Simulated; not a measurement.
# CBrCuO: levels of theory, part 2 of 2

Aim: for CBrCuO, compare levels of theory; the runs are relaxing the atoms and harmonic vibrations.

DFT PBE, Gaussian basis def2-SVP, and further levels as typed in the inputs.

## (9) Harmonic vibrations

It takes the final geometry of step 8.

The input, input.yaml:

```yaml
crystal:
  periodic: [false, false, false]
  atoms:
    - { symbol: O, position_ang: [0.0, 0.0, -0.00492316] }
    - { symbol: C, position_ang: [0.0, 0.0, 1.1288074] }
    - { symbol: Cu, position_ang: [0.0, 0.0, 2.90699959] }
    - { symbol: Br, position_ang: [0.0, 0.0, 5.09911617] }
basis:
  gaussian: { orbitals: def2-TZVPP }
hamiltonian:
  xc: r2scan
phonons: {}
```

On the command line:

```console
$ dft run input.yaml --threads 8 --pin off --max-ram 12288MiB --backend cpu --events-out ev --progress --plain --runs-dir out
```

Output, shortened:

```text
Warning: RAYON_NUM_THREADS=8 ignored (pool sized by the plan → 8); use --threads N
[...]
Functional definition: r2SCAN
[...]
1212 factors; their error is unknown
[...]
mean field -117772.65236589 eV, -4328.0651452754 hartree, gradient 5.3e-5 eV, S^2 0.000000; 0 other end points of the search recorded, 0 dependent functions left out
[...]
reference -117772.65237881 eV, -4328.0651457505 hartree; 39, 39 occupied and 135, 135 virtual orbitals, 1212 factors
[...]
1212 factors; their error is unknown
mean field -117772.65236159 eV, -4328.0651451174 hartree, gradient 1.7e-6 eV, S^2 0.000000; 0 other end points of the search recorded, 0 dependent functions left out
[...]
reference -117772.65237452 eV, -4328.0651455925 hartree; 39, 39 occupied and 135, 135 virtual orbitals, 1212 factors
[...]
1212 factors; their error is unknown
[...]
reference -117772.65233664 eV, -4328.0651442007 hartree; 39, 39 occupied and 135, 135 virtual orbitals, 1212 factors
[...]
1212 factors; their error is unknown
mean field -117772.65232340 eV, -4328.0651437140 hartree, gradient 1.7e-6 eV, S^2 0.000000; 0 other end points of the search recorded, 0 dependent functions left out
[...]
reference -117772.65233633 eV, -4328.0651441891 hartree; 39, 39 occupied and 135, 135 virtual orbitals, 1212 factors
Total energy: -117772.65237881 eV, -4328.0651457505 hartree
Atom 0 at     0.000000     0.000000    -0.004923 Å, force     0.000000    -0.000000     0.000006 eV/Å
Atom 1 at     0.000000     0.000000     1.128807 Å, force     0.000000     0.000000    -0.000003 eV/Å
Atom 2 at     0.000000     0.000000     2.907000 Å, force    -0.000000    -0.000000    -0.000005 eV/Å
Atom 3 at     0.000000     0.000000     5.099116 Å, force    -0.000000     0.000000     0.000002 eV/Å
Dipole moment:    -0.000000     0.000000    -0.802738 e Å
Vibrations: 66.13 66.13 281.36 385.15 385.15 504.19 2173.94 cm⁻¹, zero-point energy 0.239417 eV
```

Run time: 40 s. Hardware: 8 threads of Arm Neoverse V1, shared host; peak memory 0.29 GiB.

Harmonic frequencies from the force constants, with rigid motions projected out (i: imaginary):

```
mode  cm⁻¹
   1    66
   2    66
   3   283
   4   385
   5   385
   6   505
   7  2175
```

## (10) Relaxing the atoms: B3LYP, Gaussian basis def2-TZVPP

The input, input.yaml:

```yaml
relax:
  f_tol: 0.001
  max_steps: 200
crystal:
  periodic: [false, false, false]
  atoms:
    - { symbol: O, position_ang: [0.0, 0.0, 0.0] }
    - { symbol: C, position_ang: [0.0, 0.0, 1.13] }
    - { symbol: Cu, position_ang: [0.0, 0.0, 2.91] }
    - { symbol: Br, position_ang: [0.0, 0.0, 5.09] }
basis:
  gaussian: { orbitals: def2-TZVPP }
hamiltonian:
  xc: { name: B3LYP }
```

On the command line:

```console
$ dft run input.yaml --threads 8 --pin off --max-ram 12288MiB --backend cpu --events-out ev --progress --plain --runs-dir out
```

Output, shortened:

```text
Warning: RAYON_NUM_THREADS=8 ignored (pool sized by the plan → 8); use --threads N
[...]
Functional definition: B3LYP
[...]
1317 factors; their error is unknown
[...]
mean field -117776.80371831 eV, -4328.2177046630 hartree, gradient 2.3e-5 eV, S^2 0.000000; 0 other end points of the search recorded, 0 dependent functions left out
[...]
reference -117776.80395124 eV, -4328.2177132231 hartree; 39, 39 occupied and 135, 135 virtual orbitals, 1317 factors
relax step   1: F+E_penalty+E_count = -117776.80371831 eV  Δ(F+E_penalty+E_count) = +0.000e0 eV  max|allowed force component| = 1.019e0 eV/Å  Δτ_max = 0.0000 Å  (32 SCF iters, accepted)
[...]
relax step   4: F+E_penalty+E_count = -117776.83287699 eV  Δ(F+E_penalty+E_count) = -1.969e-4 eV  max|allowed force component| = 5.197e-3 eV/Å  Δτ_max = 0.0026 Å  (38 SCF iters, accepted)
[...]
relax step   5: F+E_penalty+E_count = -117776.83287762 eV  Δ(F+E_penalty+E_count) = -6.352e-7 eV  max|allowed force component| = 8.112e-4 eV/Å  Δτ_max = 0.0002 Å  (38 SCF iters, accepted)
1317 factors; their error is unknown
[...]
mean field -117776.83287762 eV, -4328.2187762481 hartree, gradient 2.0e-5 eV, S^2 0.000000; 1 other end points of the search recorded, 0 dependent functions left out
[...]
reference -117776.83311095 eV, -4328.2187848228 hartree; 39, 39 occupied and 135, 135 virtual orbitals, 1317 factors
Total energy: -117776.83311095 eV, -4328.2187848228 hartree
Atom 0 at    -0.000000    -0.000000    -0.032218 Å, force     0.000000    -0.000000     0.000811 eV/Å
Atom 1 at     0.000000     0.000000     1.094299 Å, force    -0.000000     0.000000    -0.000771 eV/Å
Atom 2 at     0.000000     0.000000     2.923390 Å, force    -0.000000    -0.000000    -0.000024 eV/Å
Atom 3 at    -0.000000    -0.000000     5.144530 Å, force     0.000000    -0.000000    -0.000016 eV/Å
Dipole moment:    -0.000000    -0.000000    -0.974339 e Å
```

Wall time 14 s (8 threads of Arm Neoverse V1, shared host); peak memory 0.51 GiB.

The steps of the relaxation:

| step | energy from step 1 (eV) | largest force component (eV/Å) |
| --- | --- | --- |
| 1 | 0.0000 | 1.0188 |
| 2 | -0.0207 | 0.5347 |
| 3 | -0.0290 | 0.1029 |
| 4 | -0.0292 | 0.0052 |
| 5 | -0.0292 | 0.0008 |

Step 1 is the start.

Before: Bond lengths: O1–C2 1.130 Å, C2–Cu3 1.780 Å, Cu3–Br4 2.180 Å. Angles: O1–C2–Cu3 180.0°, C2–Cu3–Br4 180.0°.

After: Bond lengths: O1–C2 1.127 Å, C2–Cu3 1.829 Å, Cu3–Br4 2.221 Å. Angles: O1–C2–Cu3 180.0°, C2–Cu3–Br4 180.0°.

## (11) Harmonic vibrations

It takes the final geometry of step 10.

The input, input.yaml:

```yaml
crystal:
  periodic: [false, false, false]
  atoms:
    - { symbol: O, position_ang: [0.0, 0.0, -0.03221803] }
    - { symbol: C, position_ang: [0.0, 0.0, 1.09429896] }
    - { symbol: Cu, position_ang: [0.0, 0.0, 2.92338955] }
    - { symbol: Br, position_ang: [0.0, 0.0, 5.14452953] }
basis:
  gaussian: { orbitals: def2-TZVPP }
hamiltonian:
  xc: { name: B3LYP }
phonons: {}
```

On the command line:

```console
$ dft run input.yaml --threads 8 --pin off --max-ram 12288MiB --backend cpu --events-out ev --progress --plain --runs-dir out
```

Output, shortened:

```text
Warning: RAYON_NUM_THREADS=8 ignored (pool sized by the plan → 8); use --threads N
[...]
Functional definition: B3LYP
[...]
1317 factors; their error is unknown
[...]
mean field -117776.83287762 eV, -4328.2187762481 hartree, gradient 1.7e-5 eV, S^2 0.000000; 0 other end points of the search recorded, 0 dependent functions left out
[...]
reference -117776.83311095 eV, -4328.2187848228 hartree; 39, 39 occupied and 135, 135 virtual orbitals, 1317 factors
[...]
1317 factors; their error is unknown
mean field -117776.83287375 eV, -4328.2187761056 hartree, gradient 1.0e-6 eV, S^2 0.000000; 0 other end points of the search recorded, 0 dependent functions left out
[...]
reference -117776.83310708 eV, -4328.2187846803 hartree; 39, 39 occupied and 135, 135 virtual orbitals, 1317 factors
[...]
1317 factors; their error is unknown
[...]
reference -117776.83307262 eV, -4328.2187834139 hartree; 39, 39 occupied and 135, 135 virtual orbitals, 1317 factors
[...]
1317 factors; their error is unknown
mean field -117776.83283909 eV, -4328.2187748319 hartree, gradient 1.0e-6 eV, S^2 0.000000; 0 other end points of the search recorded, 0 dependent functions left out
[...]
reference -117776.83307240 eV, -4328.2187834058 hartree; 39, 39 occupied and 135, 135 virtual orbitals, 1317 factors
Total energy: -117776.83311095 eV, -4328.2187848228 hartree
Atom 0 at     0.000000     0.000000    -0.032218 Å, force     0.000000    -0.000000     0.000808 eV/Å
Atom 1 at     0.000000     0.000000     1.094299 Å, force    -0.000000     0.000000    -0.000769 eV/Å
Atom 2 at     0.000000     0.000000     2.923390 Å, force    -0.000000    -0.000000    -0.000023 eV/Å
Atom 3 at     0.000000     0.000000     5.144530 Å, force     0.000000     0.000000    -0.000016 eV/Å
Dipole moment:     0.000000    -0.000000    -0.974339 e Å
Vibrations: 63.97 63.97 263.45 358.20 358.20 448.99 2211.64 cm⁻¹, zero-point energy 0.233613 eV
```

Run time: 40 s. Hardware: 8 threads of Arm Neoverse V1, shared host; peak memory 0.51 GiB.

Harmonic frequencies from the force constants, with rigid motions projected out (i: imaginary):

```
mode  cm⁻¹
   1    64
   2    64
   3   264
   4   358
   5   358
   6   450
   7  2212
```

## (12) Relaxing the atoms: PBE0, Gaussian basis def2-TZVPP

The input, input.yaml:

```yaml
relax:
  f_tol: 0.001
  max_steps: 200
crystal:
  periodic: [false, false, false]
  atoms:
    - { symbol: O, position_ang: [0.0, 0.0, 0.0] }
    - { symbol: C, position_ang: [0.0, 0.0, 1.13] }
    - { symbol: Cu, position_ang: [0.0, 0.0, 2.91] }
    - { symbol: Br, position_ang: [0.0, 0.0, 5.09] }
basis:
  gaussian: { orbitals: def2-TZVPP }
hamiltonian:
  xc: pbe0
```

On the command line:

```console
$ dft run input.yaml --threads 8 --pin off --max-ram 12288MiB --backend cpu --events-out ev --progress --plain --runs-dir out
```

Output, shortened:

```text
Warning: RAYON_NUM_THREADS=8 ignored (pool sized by the plan → 8); use --threads N
[...]
Functional definition: PBE0
[...]
1347 factors; their error is unknown
[...]
mean field -117756.43946384 eV, -4327.4693321146 hartree, gradient 5.0e-5 eV, S^2 0.000000; 0 other end points of the search recorded, 0 dependent functions left out
[...]
reference -117756.43949482 eV, -4327.4693332533 hartree; 39, 39 occupied and 135, 135 virtual orbitals, 1347 factors
relax step   1: F+E_penalty+E_count = -117756.43946384 eV  Δ(F+E_penalty+E_count) = +0.000e0 eV  max|allowed force component| = 1.137e0 eV/Å  Δτ_max = 0.0000 Å  (31 SCF iters, accepted)
[...]
relax step   4: F+E_penalty+E_count = -117756.45441948 eV  Δ(F+E_penalty+E_count) = -5.820e-5 eV  max|allowed force component| = 4.029e-3 eV/Å  Δτ_max = 0.0014 Å  (37 SCF iters, accepted)
[...]
relax step   5: F+E_penalty+E_count = -117756.45441964 eV  Δ(F+E_penalty+E_count) = -1.543e-7 eV  max|allowed force component| = 4.462e-4 eV/Å  Δτ_max = 0.0001 Å  (37 SCF iters, accepted)
1347 factors; their error is unknown
[...]
mean field -117756.45441964 eV, -4327.4698817301 hartree, gradient 2.2e-5 eV, S^2 0.000000; 1 other end points of the search recorded, 0 dependent functions left out
[...]
reference -117756.45445056 eV, -4327.4698828666 hartree; 39, 39 occupied and 135, 135 virtual orbitals, 1347 factors
Total energy: -117756.45445056 eV, -4327.4698828666 hartree
Atom 0 at     0.000000    -0.000000    -0.019427 Å, force    -0.000000     0.000000     0.000446 eV/Å
Atom 1 at     0.000000     0.000000     1.104848 Å, force     0.000000     0.000000    -0.000389 eV/Å
Atom 2 at    -0.000000     0.000000     2.919910 Å, force    -0.000000    -0.000000    -0.000055 eV/Å
Atom 3 at     0.000000    -0.000000     5.124669 Å, force     0.000000     0.000000    -0.000001 eV/Å
Dipole moment:    -0.000000    -0.000000    -0.995056 e Å
```

It took 13 s on 8 threads of Arm Neoverse V1, shared host; peak memory 0.52 GiB.

Relaxation path:

```
step  E - E(step 1) (eV)  largest force component (eV/Å)
   1              0.0000                          1.1366
   2             -0.0106                          0.3865
   3             -0.0149                          0.0694
   4             -0.0150                          0.0040
   5             -0.0150                          0.0004
```

Step 1 is the start.

Before: Bond lengths: O1–C2 1.130 Å, C2–Cu3 1.780 Å, Cu3–Br4 2.180 Å. Angles: O1–C2–Cu3 180.0°, C2–Cu3–Br4 180.0°.

After: Bond lengths: O1–C2 1.124 Å, C2–Cu3 1.815 Å, Cu3–Br4 2.205 Å. Angles: O1–C2–Cu3 180.0°, C2–Cu3–Br4 180.0°.

## (13) The runs side by side

The summary covers parts 1 to 2.

```
step                                    level  energy above the lowest (eV)  charge  2S+1 typed  ⟨S²⟩  dipole (D)   time
   2             PBE, Gaussian basis def2-SVP                         0.000       0           1  0.00        3.69  4.9 s
   3             PBE, Gaussian basis def2-SVP                         0.000       0           1  0.00        3.69   13 s
   4  Hartree-Fock, Gaussian basis def2-TZVPP                         0.000       0           1  0.00        7.61   18 s
   5  Hartree-Fock, Gaussian basis def2-TZVPP                         0.000       0           1  0.00        7.61   43 s
   6           PBE, Gaussian basis def2-TZVPP                         0.000       0           1  0.00        3.63  7.7 s
   7           PBE, Gaussian basis def2-TZVPP                         0.000       0           1  0.00        3.63   22 s
   8        r2SCAN, Gaussian basis def2-TZVPP                         0.000       0           1  0.00        3.86   15 s
   9        r2SCAN, Gaussian basis def2-TZVPP                         0.000       0           1  0.00        3.86   40 s
  10         B3LYP, Gaussian basis def2-TZVPP                         0.000       0           1  0.00        4.68   14 s
  11         B3LYP, Gaussian basis def2-TZVPP                         0.000       0           1  0.00        4.68   40 s
  12          PBE0, Gaussian basis def2-TZVPP                           n/a       0           1  0.00        4.78   13 s
```

Energies compare only among runs of one formula, size, charge, level and basis; each such set counts from its lowest member.

```
                      quantity            value
 harmonic frequencies (step 3)  66 to 2136 cm⁻¹
    zero-point energy (step 3)         0.233 eV
 harmonic frequencies (step 5)  47 to 2501 cm⁻¹
    zero-point energy (step 5)         0.225 eV
 harmonic frequencies (step 7)  65 to 2111 cm⁻¹
    zero-point energy (step 7)         0.233 eV
 harmonic frequencies (step 9)  66 to 2175 cm⁻¹
    zero-point energy (step 9)         0.240 eV
harmonic frequencies (step 11)  64 to 2212 cm⁻¹
   zero-point energy (step 11)         0.234 eV
```

**Reading.** In step 3 all modes are real: a minimum. In step 5 all modes are real: a minimum. In step 7 all modes are real: a minimum. In step 9 all modes are real: a minimum. In step 11 all modes are real: a minimum.
